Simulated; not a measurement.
# I7NF56: the cost of one run

Method: DFT, PBE, plane-wave PAW, default files, scalar-relativistic, as far as a step names no other.

### 1 The structure to begin with

Symmetry: C2, No. 5, monoclinic system. The conventional cell has a = 17.674 Å, b = 13.656 Å, c = 9.788 Å, α = 90.00°, β = 90.00°, γ = 90.00°. N (site symmetry 2) is surrounded by 7 F at 1.85 to 1.90 Å. I (site symmetry 1) is surrounded by 7 F at 1.85 to 1.90 Å. I (site symmetry 2) has 7 F at 1.85 to 1.90 Å as nearest neighbours. Around F (site symmetry 1) lie 1 N at 1.90 Å. F (site symmetry 1) is surrounded by 1 I at 1.90 Å. Only part of the 36 independent sites is listed.

Coordinates:

```cif
data_structure
_symmetry_space_group_name_H-M 'C2'
_symmetry_Int_Tables_number 5
_cell_length_a 17.6737
_cell_length_b 13.6559
_cell_length_c 9.7880
_cell_angle_alpha 90.000
_cell_angle_beta 90.000
_cell_angle_gamma 90.000
_cell_volume 2362.33
loop_
_atom_site_label
_atom_site_type_symbol
_atom_site_symmetry_multiplicity
_atom_site_Wyckoff_symbol
_atom_site_fract_x
_atom_site_fract_y
_atom_site_fract_z
_atom_site_occupancy
N1 N 2 a 0.00000 0.18298 0.00000 1
I1 I 4 c 0.75000 0.43298 0.00000 1
I2 I 2 a 0.00000 0.68298 0.00000 1
I3 I 2 b 0.00000 0.43298 0.50000 1
I4 I 4 c 0.75000 0.68298 0.50000 1
I5 I 2 b 0.00000 0.93298 0.50000 1
F1 F 4 c 0.94900 0.14096 0.16060 1
F2 F 4 c 0.69900 0.39096 0.16060 1
F3 F 4 c 0.19900 0.39096 0.16060 1
F4 F 4 c 0.94900 0.64096 0.16060 1
F5 F 4 c 0.04332 0.04558 0.58371 1
F6 F 4 c 0.79332 0.29558 0.58371 1
F7 F 4 c 0.29332 0.29558 0.58371 1
F8 F 4 c 0.04332 0.54558 0.58371 1
F9 F 4 c 0.04332 0.29558 0.91629 1
F10 F 4 c 0.79332 0.54558 0.91629 1
F11 F 4 c 0.29332 0.54558 0.91629 1
F12 F 4 c 0.04332 0.79558 0.91629 1
F13 F 4 c 0.16293 0.18221 0.60460 1
F14 F 4 c 0.91292 0.43221 0.60460 1
F15 F 4 c 0.41292 0.43221 0.60460 1
F16 F 4 c 0.16292 0.68221 0.60460 1
F17 F 4 c 0.08707 0.18221 0.10460 1
F18 F 4 c 0.83708 0.43221 0.10460 1
F19 F 4 c 0.33708 0.43221 0.10460 1
F20 F 4 c 0.08708 0.68221 0.10460 1
F21 F 4 c 0.05100 0.39096 0.66060 1
F22 F 4 c 0.80100 0.64096 0.66060 1
F23 F 4 c 0.30100 0.64096 0.66060 1
F24 F 4 c 0.05100 0.89096 0.66060 1
F25 F 2 a 0.00000 0.04361 0.00000 1
F26 F 4 c 0.75000 0.29361 0.00000 1
F27 F 2 a 0.00000 0.54361 0.00000 1
F28 F 2 b 0.00000 0.29361 0.50000 1
F29 F 4 c 0.75000 0.54361 0.50000 1
F30 F 2 b 0.00000 0.79361 0.50000 1
```

Atom 1 of the input is the impurity.

### 2 First run, atoms as given

input.yaml reads:

```yaml
crystal:
  lattice:
    - [9.787974, 0.0, 0.0]
    - [0.0, 8.83687, 6.827934]
    - [0.0, -8.83687, 6.827934]
  atoms:
    - { symbol: "N", position: [0.0, 0.1829845, 0.1829845] }
    - { symbol: I, position: [0.0, 0.1829845, 0.6829845] }
    - { symbol: I, position: [0.0, 0.6829845, 0.1829845] }
    - { symbol: I, position: [0.0, 0.6829845, 0.6829845] }
    - { symbol: I, position: [0.5, 0.4329845, 0.4329845] }
    - { symbol: I, position: [0.5, 0.4329845, 0.9329845] }
    - { symbol: I, position: [0.5, 0.9329845, 0.4329845] }
    - { symbol: I, position: [0.5, 0.9329845, 0.9329845] }
    - { symbol: F, position: [0.160605, 0.0899625, 0.1919625] }
    - { symbol: F, position: [0.160605, 0.0899625, 0.6919625] }
    - { symbol: F, position: [0.160605, 0.5899625, 0.1919625] }
    - { symbol: F, position: [0.160605, 0.5899625, 0.6919625] }
    - { symbol: F, position: [0.583705, 0.0889015, 0.0022615] }
    - { symbol: F, position: [0.583705, 0.0889015, 0.5022615] }
    - { symbol: F, position: [0.583705, 0.5889015, 0.0022615] }
    - { symbol: F, position: [0.583705, 0.5889015, 0.5022615] }
    - { symbol: F, position: [0.916295, 0.3389015, 0.2522615] }
    - { symbol: F, position: [0.916295, 0.3389015, 0.7522615] }
    - { symbol: F, position: [0.916295, 0.8389015, 0.2522615] }
    - { symbol: F, position: [0.916295, 0.8389015, 0.7522615] }
    - { symbol: F, position: [0.604599, 0.3451325, 0.0192825] }
    - { symbol: F, position: [0.604599, 0.3451325, 0.5192825] }
    - { symbol: F, position: [0.604599, 0.8451325, 0.0192825] }
    - { symbol: F, position: [0.604599, 0.8451325, 0.5192825] }
    - { symbol: F, position: [0.395401, 0.0192825, 0.3451325] }
    - { symbol: F, position: [0.395401, 0.0192825, 0.8451325] }
    - { symbol: F, position: [0.395401, 0.5192825, 0.3451325] }
    - { symbol: F, position: [0.395401, 0.5192825, 0.8451325] }
    - { symbol: F, position: [0.104599, 0.2692825, 0.0951325] }
    - { symbol: F, position: [0.104599, 0.2692825, 0.5951325] }
    - { symbol: F, position: [0.104599, 0.7692825, 0.0951325] }
    - { symbol: F, position: [0.104599, 0.7692825, 0.5951325] }
    - { symbol: F, position: [0.895401, 0.0951325, 0.2692825] }
    - { symbol: F, position: [0.895401, 0.0951325, 0.7692825] }
    - { symbol: F, position: [0.895401, 0.5951325, 0.2692825] }
    - { symbol: F, position: [0.895401, 0.5951325, 0.7692825] }
    - { symbol: F, position: [0.660605, 0.4419625, 0.3399625] }
    - { symbol: F, position: [0.660605, 0.4419625, 0.8399625] }
    - { symbol: F, position: [0.660605, 0.9419625, 0.3399625] }
    - { symbol: F, position: [0.660605, 0.9419625, 0.8399625] }
    - { symbol: F, position: [0.0, 0.043612, 0.043612] }
    - { symbol: F, position: [0.0, 0.043612, 0.543612] }
    - { symbol: F, position: [0.0, 0.543612, 0.043612] }
    - { symbol: F, position: [0.0, 0.543612, 0.543612] }
    - { symbol: F, position: [0.083705, 0.2522615, 0.3389015] }
    - { symbol: F, position: [0.083705, 0.2522615, 0.8389015] }
    - { symbol: F, position: [0.083705, 0.7522615, 0.3389015] }
    - { symbol: F, position: [0.083705, 0.7522615, 0.8389015] }
    - { symbol: F, position: [0.5, 0.293612, 0.293612] }
    - { symbol: F, position: [0.5, 0.293612, 0.793612] }
    - { symbol: F, position: [0.5, 0.793612, 0.293612] }
    - { symbol: F, position: [0.5, 0.793612, 0.793612] }
    - { symbol: F, position: [0.339395, 0.3399625, 0.4419625] }
    - { symbol: F, position: [0.339395, 0.3399625, 0.9419625] }
    - { symbol: F, position: [0.339395, 0.8399625, 0.4419625] }
    - { symbol: F, position: [0.339395, 0.8399625, 0.9419625] }
    - { symbol: F, position: [0.839395, 0.1919625, 0.0899625] }
    - { symbol: F, position: [0.839395, 0.1919625, 0.5899625] }
    - { symbol: F, position: [0.839395, 0.6919625, 0.0899625] }
    - { symbol: F, position: [0.839395, 0.6919625, 0.5899625] }
    - { symbol: F, position: [0.416295, 0.0022615, 0.0889015] }
    - { symbol: F, position: [0.416295, 0.0022615, 0.5889015] }
    - { symbol: F, position: [0.416295, 0.5022615, 0.0889015] }
    - { symbol: F, position: [0.416295, 0.5022615, 0.5889015] }
total_charge: -2
kpoints:
  mp_grid: { grid: [2, 2, 2] }
scf:
  occupations: { method: fermi_dirac, width: 0.01 }
hamiltonian:
  xc: pbe
  pseudopotentials: { kind: paw }
output:
  forces: true
  stress: true
  populations: true
  efg:
    quadrupole_moments_barn: { "N": 0.02044, I: -0.68822 }
    contact_densities: true
  write_density: true
  write_potential: true
  elf: true
  volumetric_format: npy
```

On the command line:

```bash
$ dft run input.yaml --threads 4 --pin off --max-ram 8192MiB --backend cpu --events-out ev --progress --plain --runs-dir out
```

**Question.** How long does this run take on 4 threads of an x86-64 CPU, shared host, and how much memory does it need?

About 49 s, with a peak of 6.2 GiB.
